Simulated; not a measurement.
# C3H12BNSi: molecular dynamics, part 3 of 3

The plan is to follow the molecule's vibrations and see whether its bonds hold. The start is relaxed first. Runs: 162 steps of 1 fs under a Langevin thermostat, set from 300 K to 900 K by a schedule; 166 steps of 0.5 fs at constant energy, with velocities drawn for 700 K; 40 steps of 2 fs under a Langevin thermostat at 500 K. SMILES of the start: B[SiH2]CNCC.

RKS B3LYP/STO-3G. Earlier steps stand in the parts before.

## (14) Snapshots as a file

Extended XYZ, with forces in eV/Å:

```xyz
18
time_fs=14.0 T=388 dE=0.1283
B     0.152   -2.397    1.997    1.146   -1.139   -1.395
Si    0.684   -0.490    2.142   -0.206   -0.332   -0.702
C     0.768    0.267    0.374   -0.862    0.719   -0.383
N    -0.631   -0.014   -0.267    0.944    0.421    0.521
C    -0.612    0.333   -1.727   -2.552    0.363   -1.557
C    -0.697    1.894   -1.963   -3.160   -0.149    0.188
H     0.423   -3.291    1.119   -0.680    2.107    1.597
H    -0.272   -2.773    3.001   -0.526   -0.698    0.431
H    -0.224    0.195    3.123    1.040   -0.287   -0.880
H     2.070   -0.655    2.581   -0.330    0.404    0.334
H     0.914    1.405    0.311   -0.096   -1.610    0.289
H     1.580   -0.217   -0.243   -0.356    0.342    0.558
H    -0.779   -1.065   -0.227    0.299   -0.071   -0.058
H     0.234    0.042   -2.337    1.401   -0.834   -0.029
H    -1.489   -0.222   -2.235    0.893    1.080    0.970
H     0.267    2.308   -1.848    1.891    0.855   -0.342
H    -1.321    2.416   -1.190    0.212   -0.734   -0.422
H    -1.173    2.159   -2.958    0.941   -0.436    0.881
18
time_fs=26.0 T=385 dE=0.0369
B     0.200   -2.428    2.039    1.205   -0.711   -1.657
Si    0.673   -0.493    2.071   -1.445    0.707    2.511
C     0.687    0.297    0.400    1.302   -0.277   -0.788
N    -0.664    0.043   -0.234   -0.518   -2.022   -0.596
C    -0.604    0.371   -1.748    1.093    0.386    1.933
C    -0.683    1.938   -1.937    0.778   -2.026    1.041
H     0.473   -3.127    1.056   -0.495    1.104    1.097
H    -0.172   -3.068    2.934   -0.335    0.149    0.484
H    -0.180    0.322    3.017    0.469   -0.939   -1.043
H     1.951   -0.284    2.682    0.654   -0.349   -0.006
H     0.889    1.382    0.416   -0.287   -0.027    0.200
H     1.582   -0.143   -0.138   -0.835    0.224   -0.176
H    -0.740   -1.084   -0.264    0.166    2.212    0.177
H     0.278   -0.217   -2.110   -0.442    0.864   -0.956
H    -1.547    0.016   -2.115   -0.865   -0.994   -0.895
H     0.297    2.426   -1.950   -0.001    0.250    0.274
H    -1.342    2.235   -1.108    0.271    0.668   -0.081
H    -1.182    2.075   -2.863   -0.716    0.782   -1.519
18
time_fs=40.0 T=402 dE=0.0995
B     0.276   -2.437    2.031   -0.088   -0.021    2.682
Si    0.663   -0.543    2.078    0.083    0.642   -0.419
C     0.687    0.332    0.385   -3.219    0.373    1.729
N    -0.689    0.069   -0.249    0.326    0.253    1.000
C    -0.646    0.357   -1.691   -0.454    0.485   -2.118
C    -0.650    1.909   -1.894   -1.644    1.353   -0.797
H     0.271   -2.969    1.066   -0.100   -1.395   -2.358
H     0.060   -3.129    2.996    0.188    0.783   -0.662
H    -0.390    0.113    2.828    0.259    0.100    0.146
H     1.960   -0.337    2.658    0.193    0.087    0.443
H     0.679    1.425    0.588    0.569   -0.243   -0.277
H     1.405    0.082   -0.345    2.174   -0.494   -0.980
H    -0.938   -0.936   -0.097    0.165   -0.642   -0.303
H     0.265    0.139   -2.288    0.420   -1.278    0.581
H    -1.476   -0.201   -2.228    0.379    0.934    0.694
H     0.387    2.295   -1.883   -0.208   -0.064    0.541
H    -1.290    2.432   -1.095    0.951   -0.634   -1.407
H    -1.007    2.157   -2.952    0.009   -0.239    1.505
18
time_fs=54.0 T=335 dE=0.1493
B     0.287   -2.470    1.925   -0.351    1.646   -2.312
Si    0.734   -0.528    2.058   -0.389   -1.381    0.023
C     0.650    0.402    0.425    2.256    0.288    0.729
N    -0.691    0.058   -0.173   -0.123   -0.210   -2.003
C    -0.678    0.398   -1.728    1.573   -0.985    1.545
C    -0.679    1.921   -1.951    2.486   -0.466   -1.357
H    -0.215   -2.958    0.926    0.659    0.222    1.217
H     0.327   -3.001    2.917    0.053   -1.316    1.185
H    -0.392   -0.190    2.831   -0.991    0.591    0.672
H     1.838   -0.277    2.932    0.590    0.215   -0.103
H     0.836    1.492    0.532   -0.840   -0.202    0.130
H     1.597    0.080   -0.087   -0.809   -0.190   -0.792
H    -0.627   -1.017   -0.244   -0.306    0.471    0.250
H     0.171   -0.230   -2.155   -0.484    1.389   -0.173
H    -1.574   -0.013   -2.147   -1.452   -0.647   -0.368
H     0.315    2.361   -1.796    0.223   -0.123   -0.184
H    -1.285    2.389   -1.256   -2.071    1.059    2.378
H    -1.046    2.262   -2.913   -0.024   -0.363   -0.836
18
time_fs=66.0 T=295 dE=-0.0508
B     0.265   -2.424    1.825   -0.496   -0.949   -1.911
Si    0.750   -0.531    2.096    0.228    0.560   -1.398
C     0.662    0.452    0.467   -0.552    0.114   -1.449
N    -0.696    0.011   -0.172    0.621    1.157   -0.177
C    -0.733    0.375   -1.665    0.542    0.441   -0.148
C    -0.678    1.906   -1.940   -1.970   -0.401   -0.242
H    -0.251   -3.011    0.835    0.840    1.540    1.488
H     0.470   -3.178    2.663    0.185   -0.555    0.944
H    -0.336    0.059    2.789   -0.535    0.162    0.831
H     1.989   -0.185    2.761   -0.001   -0.401    0.184
H     0.657    1.564    0.598   -0.160   -0.677    0.228
H     1.408    0.261   -0.339    0.532   -0.131    0.812
H    -0.551   -1.024   -0.193   -0.308   -0.897   -0.197
H     0.090   -0.003   -2.336   -0.343   -0.740    0.756
H    -1.710    0.008   -2.034    0.164   -0.187   -0.102
H     0.312    2.335   -1.839    0.552    0.173    0.041
H    -1.389    2.398   -1.244    0.299    0.215   -0.432
H    -1.048    1.992   -2.996    0.404    0.577    0.772
18
time_fs=80.0 T=261 dE=0.2862
B     0.331   -2.454    1.708    0.754    0.948    2.149
Si    0.691   -0.517    2.090    0.146   -1.660    0.320
C     0.603    0.450    0.462   -0.129   -0.661    1.817
N    -0.668    0.019   -0.153   -2.307   -0.244   -1.392
C    -0.851    0.350   -1.650    1.572    0.450    1.763
C    -0.773    1.891   -1.973    2.366   -0.278    2.078
H    -0.114   -2.667    0.684   -0.427   -1.034   -0.988
H     0.667   -3.293    2.516   -0.511    0.542   -1.019
H    -0.091    0.045    3.157   -0.518    0.131   -0.097
H     1.978   -0.596    2.708    0.747    0.439   -0.166
H     0.374    1.461    0.781    0.754    1.134   -0.246
H     1.589    0.381   -0.041   -0.363    0.082   -0.692
H    -0.890   -1.027   -0.097    0.920    0.759    0.047
H    -0.011   -0.180   -2.104    0.467    0.061   -1.281
H    -1.757   -0.156   -1.970   -0.919    0.096   -0.296
H     0.252    2.309   -1.705   -0.921   -0.959   -0.490
H    -1.415    2.518   -1.367   -1.128   -0.043    0.237
H    -0.915    2.085   -3.006   -0.504    0.236   -1.743
```

On run 3: Against a set 500 K the second half averages 350 K with a spread of 54 K. In 80 fs the run doesn't reach equilibrium. A step of 2 fs is long for atoms as light as 1 u, and this run prints no conserved energy by which to check it. No bond forms or breaks.

## (15) Results

What follows sums up all 3 parts.

```
                                 quantity                                    value
                  relaxation of the start                 24 moves, 0.826 eV lower
                            run 1: length                        162 steps of 1 fs
  run 1: temperature, first and last step                            283 and 799 K
          run 1: temperature, second half            mean 470 K, from 239 to 817 K
     run 1: potential energy, second half  +51 meV/atom from this run's first step
            run 1: bonds formed or broken                                        0
                            run 2: length                      166 steps of 0.5 fs
  run 2: temperature, first and last step                            700 and 343 K
          run 2: temperature, second half            mean 338 K, from 196 to 454 K
     run 2: potential energy, second half  +42 meV/atom from this run's first step
run 2: largest change of the total energy                            0.44 meV/atom
            run 2: bonds formed or broken                                        0
                            run 3: length                         40 steps of 2 fs
  run 3: temperature, first and last step                            472 and 261 K
          run 3: temperature, second half            mean 350 K, from 261 to 459 K
     run 3: potential energy, second half   +2 meV/atom from this run's first step
            run 3: bonds formed or broken                                        0
```

What this shows: Mean temperatures of the second halves: 470 K, 338 K, 350 K. No bond formed or broke in any run. 80 fs on 18 atoms is far too short and small for converged averages. The nuclei move classically, without zero-point motion, which matters most for hydrogen. In so small a basis the energies are only a sketch.

Wall-clock times with 18 atoms in the input: B3LYP/STO-3G relaxation, 1.8 min; B3LYP/STO-3G dynamics (3 runs), 2.2 to 8.9 min each. They ran on one thread of Arm Neoverse V1. Launch command: `dft run input.yaml --threads 1 --pin off --max-ram 2048MiB --backend cpu --events-out ev --progress --plain --runs-dir out`. This isn't a like-for-like benchmark. The hosts were shared, and the program was a development build.
